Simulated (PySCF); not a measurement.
**ScN2H4F (SMILES [NH2][Sc]([NH2])[F]) at 4 levels**

Aim: a comparison of 4 runs (HF/STO-3G, HF/def2-SVP, PBE/def2-SVP, PBE0/def2-SVP) of ScN2H4F. Input form: a Python script.

The calculation is run with PySCF 2.14.0.

## 1. The molecule

ScN2H4F has 8 atoms, charge 0, and is taken as a singlet. As SMILES, `[NH2][Sc]([NH2])[F]`. The shape is that of a PBE0-D4/def2-TZVP optimisation. This is one conformer, not always the lowest.

Bond lengths: N1–Sc2 1.984 Å, Sc2–N3 1.984 Å, Sc2–F4 1.857 Å, N1–H5 1.012 Å, N1–H6 1.013 Å, N3–H7 1.013 Å, N3–H8 1.012 Å. Angles: N1–Sc2–N3 118.6°, N1–Sc2–F4 120.7°, N3–Sc2–F4 120.7°, Sc2–N1–H5 126.9°, Sc2–N1–H6 126.1°, Sc2–N3–H7 126.1°, Sc2–N3–H8 126.9°, H5–N1–H6 107.1°, H7–N3–H8 107.1°.

## 2. Energy and forces at HF/STO-3G (run 1)

geometry.xyz reads:

```xyz
8
FH4N2Sc
N      0.685900     1.525800    -0.468900
Sc    -0.662100     0.112600    -0.121900
N     -0.045900    -1.634700     0.586400
F     -2.463900     0.419300    -0.453000
H      0.511500     2.456500    -0.826900
H      1.684400     1.447400    -0.318400
H      0.911800    -1.889200     0.795700
H     -0.621600    -2.437700     0.807000
```

run.py reads:

```python
# [NH2][Sc]([NH2])[F]
from pyscf import gto, scf

system = gto.M(
    atom='geometry.xyz',
    max_memory=1860,
    basis='sto-3g',
    spin=0,
    charge=0,
    verbose=3,
)

calc0 = scf.RHF(system)
calc0.conv_tol = 1e-10
calc0.kernel()
if not calc0.converged:
    calc0 = calc0.newton().run(calc0.mo_coeff, calc0.mo_occ)

etot = calc0.e_tot
print(f'total energy: {etot:.8f} hartree')
grad = calc0.nuc_grad_method().kernel()
dip = calc0.dip_moment()
pop, q = calc0.mulliken_pop()
```

Launch:

```
$ OMP_NUM_THREADS=1 python run.py
```

The log of the run:

```text
converged SCF energy = -960.208243979866
total energy: -960.20824398 hartree
[... 8 lines left out ...]
Dipole moment(X, Y, Z, Debye):  1.37395, -0.23419,  0.25242
[... 46 lines left out ...]
charge of    7H =      0.15403
```

Wall time 2.5 s (1 thread of Intel Xeon at 2.70GHz, shared host); peak memory 0.12 GiB.

## 3. Energy and gradient at HF/def2-SVP (run 2)

run.py reads:

```python
# [NH2][Sc]([NH2])[F]
from pyscf import gto, scf

system = gto.Mole()
system.atom = '''
N        0.685900       1.525800      -0.468900
Sc      -0.662100       0.112600      -0.121900
N       -0.045900      -1.634700       0.586400
F       -2.463900       0.419300      -0.453000
H        0.511500       2.456500      -0.826900
H        1.684400       1.447400      -0.318400
H        0.911800      -1.889200       0.795700
H       -0.621600      -2.437700       0.807000
'''
system.max_memory = 1860
system.charge = 0
system.basis = 'def2-svp'
system.verbose = 4
system.spin = 0
system.build()

mf = scf.RHF(system)
mf.conv_tol = 1e-10
mf.kernel()
if not mf.converged:
    mf = mf.newton().run(mf.mo_coeff, mf.mo_occ)

e_final = mf.e_tot
print(f'total energy: {e_final:.8f} hartree')
grad = mf.nuc_grad_method().kernel()
mf.analyze()
```

Launch:

```
$ OMP_NUM_THREADS=1 python run.py
```

The log of the run:

```text
PySCF version 2.14.0

[... 88 lines left out ...]
MO #3   energy= -19.1647982559848  occ= 2
[... 17 lines left out ...]
MO #21  energy= -0.510244589380129 occ= 2
[... 17 lines left out ...]
MO #39  energy= 0.6493529694797    occ= 0
[... 17 lines left out ...]
MO #57  energy= 1.18140673598723   occ= 0
[... 17 lines left out ...]
MO #75  energy= 2.45925538214113   occ= 0
[... 17 lines left out ...]
MO #93  energy= 3.83645179295219   occ= 0
[... 104 lines left out ...]
Dipole moment(X, Y, Z, Debye):  2.20467, -0.37573,  0.40525
```

It took 11 s on 1 thread of Intel Xeon at 2.70GHz, shared host; peak memory 0.19 GiB.

Run 3 isn't shown in full; the table further down has it.

## 4. Energy and gradient at PBE0/def2-SVP (run 4)

Edit geometry.xyz of step 2 so:

```diff
@@ -1,3 +1,3 @@
 8
-FH4N2Sc
+
 N      0.685900     1.525800    -0.468900
```

run.py reads:

```python
from pyscf import gto, dft

mol = gto.Mole()
mol.atom = 'geometry.xyz'
mol.basis = 'def2-svp'
mol.max_memory = 1860
mol.verbose = 4
mol.charge = 0
mol.build()

mf = dft.RKS(mol)
mf.xc = 'pbe0'
mf.conv_tol = 1e-10
mf.grids.level = 5
mf.kernel()
if not mf.converged:
    mf = mf.newton().run(mf.mo_coeff, mf.mo_occ)

energy = mf.e_tot
print(f'total energy: {energy:.8f} hartree')
grad = mf.nuc_grad_method().kernel()
mf.analyze()
```

Launch:

```
$ OMP_NUM_THREADS=1 python run.py
```

The log of the run:

```text
PySCF version 2.14.0

[... 102 lines left out ...]
MO #3   energy= -17.6940329404917  occ= 2
[... 17 lines left out ...]
MO #21  energy= -0.355831280855006 occ= 2
[... 17 lines left out ...]
MO #39  energy= 0.478881908747677  occ= 0
[... 17 lines left out ...]
MO #57  energy= 1.00708824506223   occ= 0
[... 17 lines left out ...]
MO #75  energy= 2.14431151618307   occ= 0
[... 17 lines left out ...]
MO #93  energy= 3.46290132936264   occ= 0
[... 104 lines left out ...]
Dipole moment(X, Y, Z, Debye):  2.16241, -0.36840,  0.39756
```

It took 43 s on 1 thread of Intel Xeon at 2.70GHz, shared host; peak memory 0.91 GiB.

## 5. All runs side by side

```csv
run,level,integration grid,energy (Eh),dipole moment (D),HOMO energy (eV),LUMO energy (eV),wall time
1,HF/STO-3G,–,-960.208244,1.42,-8.16,5.02,2.5 s
2,HF/def2-SVP,–,-970.328841,2.27,-10.24,0.97,11 s
3,PBE/def2-SVP,5,-971.907971,2.11,-5.18,-1.90,40 s
4,PBE0/def2-SVP,5,-971.942116,2.23,-6.66,-1.14,43 s
```

## 6. Outcome

```
                       quantity          value
            run 4: total energy  -971.94212 Eh
           run 4: dipole moment         2.23 D
             run 4: HOMO energy       -6.66 eV
             run 4: LUMO energy       -1.14 eV
           run 4: HOMO–LUMO gap        5.53 eV
run 4: largest force on an atom     0.582 eV/Å
```

In words: The dipole moment (its size) runs from 1.42 D (HF/STO-3G) to 2.27 D (HF/def2-SVP). The HOMO–LUMO gap runs from 3.28 eV (PBE/def2-SVP) to 13.19 eV (HF/STO-3G). The two ends differ in method and basis. Totals of different functionals can't be ranked against each other. In run 1 the basis is minimal, so the values are rough. All runs together took 97 s, the longest 43 s.
